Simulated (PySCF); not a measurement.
# C4H7B (SMILES BCC1C=C1) at MP2/ma-def2-SVP

What is the vertical ionisation energy of C4H7B at MP2/ma-def2-SVP? Input form: a Python script.

The calculation is run with PySCF 2.14.0.

### 1 Starting point

The species is C4H7B (12 atoms), meant as a singlet with charge 0. SMILES: `BCC1C=C1`. Geometry: relaxed at GFN2-xTB. This is one conformer, not always the lowest.

Bond lengths: B1–C2 1.569 Å, C2–C3 1.520 Å, C3–C4 1.499 Å, C3–C5 1.501 Å, C4–C5 1.300 Å, B1–H6 1.169 Å, B1–H7 1.169 Å, C2–H8 1.094 Å, C2–H9 1.099 Å, C3–H10 1.088 Å, C4–H11 1.062 Å, C5–H12 1.062 Å. Some angles: B1–C2–C3 116.7°, C2–C3–C4 120.5°, C2–C3–C5 120.9°, C4–C3–C5 51.4°, C3–C4–C5 64.4°, C3–C5–C4 64.2°, B1–C2–H8 111.8°, B1–C2–H9 105.7°, C3–C2–H8 108.9°, C3–C2–H9 108.3°.

### 2 A single-point energy at MP2/ma-def2-SVP

Input file input.py:

```python
# BCC1C=C1
from pyscf import gto, mp

molecule = gto.M(
    atom='''
B   -1.077700  -0.841250   1.465590
C    0.024600  -0.805360   0.349970
C    0.507380   0.568120  -0.088510
C   -0.089650   1.236690  -1.290270
C    1.116440   0.775580  -1.444520
H   -1.307150   0.104000   2.114320
H   -1.653480  -1.838170   1.671180
H   -0.273440  -1.376030  -0.534810
H    0.881930  -1.356450   0.761250
H    0.847340   1.189330   0.738120
H   -0.945300   1.727510  -1.684250
H    1.969040   0.616030  -2.058070
''',
    verbose=3,
    basis='ma-def2-svp',
    charge=0,
    max_memory=1860,
    spin=0,
)

mf = molecule.RHF()
mf.conv_tol = 1e-10
mf.kernel()
if not mf.converged:
    mf = mf.newton().run(mf.mo_coeff, mf.mo_occ)

pt = mp.MP2(mf, frozen=5).run()
etot = pt.e_tot
print('E = %.10f Eh' % etot)
```

Started as:

```console
OMP_NUM_THREADS=1 python input.py
```

Standard output:

```text
converged SCF energy = -179.957849483449
E(RMP2) = -180.534689290835  E_corr = -0.576839807386189
E(SCS-RMP2) = -180.528469378146  E_corr = -0.570619894697037
E = -180.5346892908 Eh
```

Wall time 4.8 s (1 thread of Intel Xeon Platinum 8259CL at 2.50GHz (Skylake/Cascade Lake), shared host); peak memory 0.28 GiB.

### 3 The doublet cation

Input file calc.py:

```python
from pyscf import gto, mp

mol = gto.Mole()
mol.atom = '''
B       -1.077700      -0.841250       1.465590
C        0.024600      -0.805360       0.349970
C        0.507380       0.568120      -0.088510
C       -0.089650       1.236690      -1.290270
C        1.116440       0.775580      -1.444520
H       -1.307150       0.104000       2.114320
H       -1.653480      -1.838170       1.671180
H       -0.273440      -1.376030      -0.534810
H        0.881930      -1.356450       0.761250
H        0.847340       1.189330       0.738120
H       -0.945300       1.727510      -1.684250
H        1.969040       0.616030      -2.058070
'''
mol.spin = 1
mol.charge = 1
mol.verbose = 3
mol.basis = 'ma-def2-svp'
mol.max_memory = 1860
mol.build()

mf = mol.UHF()
mf.conv_tol = 1e-10
mf.kernel()
if not mf.converged:
    mf = mf.newton().run(mf.mo_coeff, mf.mo_occ)

pt = mp.MP2(mf, frozen=5).run()
e_tot = pt.e_tot
print(f'total energy: {e_tot:.8f} hartree')
```

Started as:

```console
OMP_NUM_THREADS=1 python calc.py
```

Standard output:

```text
converged SCF energy = -179.65001347744  <S^2> = 0.75952163  2S+1 = 2.0094991
E(UMP2) = -180.178876817009  E_corr = -0.528863339568606
E(SCS-UMP2) = -180.174444623314  E_corr = -0.524431145873159
total energy: -180.17887682 hartree
```

Run time: 9.9 s. Hardware: 1 thread of Intel Xeon Platinum 8259CL at 2.50GHz (Skylake/Cascade Lake), shared host; peak memory 0.3 GiB.

### 4 What came out

Level: MP2/ma-def2-SVP, 5 core orbitals frozen.

| quantity | value |
| --- | --- |
| singlet C4H7B: total energy | -180.53469 Eh |
| singlet C4H7B: dipole moment (Hartree–Fock density) | 0.65 D |
| singlet C4H7B: HOMO energy (Hartree–Fock orbitals) | -9.69 eV |
| singlet C4H7B: LUMO energy (Hartree–Fock orbitals) | 1.46 eV |
| singlet C4H7B: HOMO–LUMO gap (Hartree–Fock orbitals) | 11.15 eV |
| singlet C4H7B: correlation energy (5 core orbitals frozen) | -576.8 mEh |
| doublet cation: total energy | -180.17888 Eh |
| doublet cation: HOMO energy (Hartree–Fock orbitals) (highest over α and β) | -17.08 eV |
| doublet cation: LUMO energy (Hartree–Fock orbitals) (lowest over α and β) | -7.13 eV |
| doublet cation: correlation energy (5 core orbitals frozen) | -528.9 mEh |
| doublet cation: ⟨S²⟩ of the reference determinant | 0.760 |
| vertical ionisation energy (to the doublet cation) | 9.682 eV |

What this shows: The vertical ionisation energy comes to 9.68 eV (223 kcal/mol).
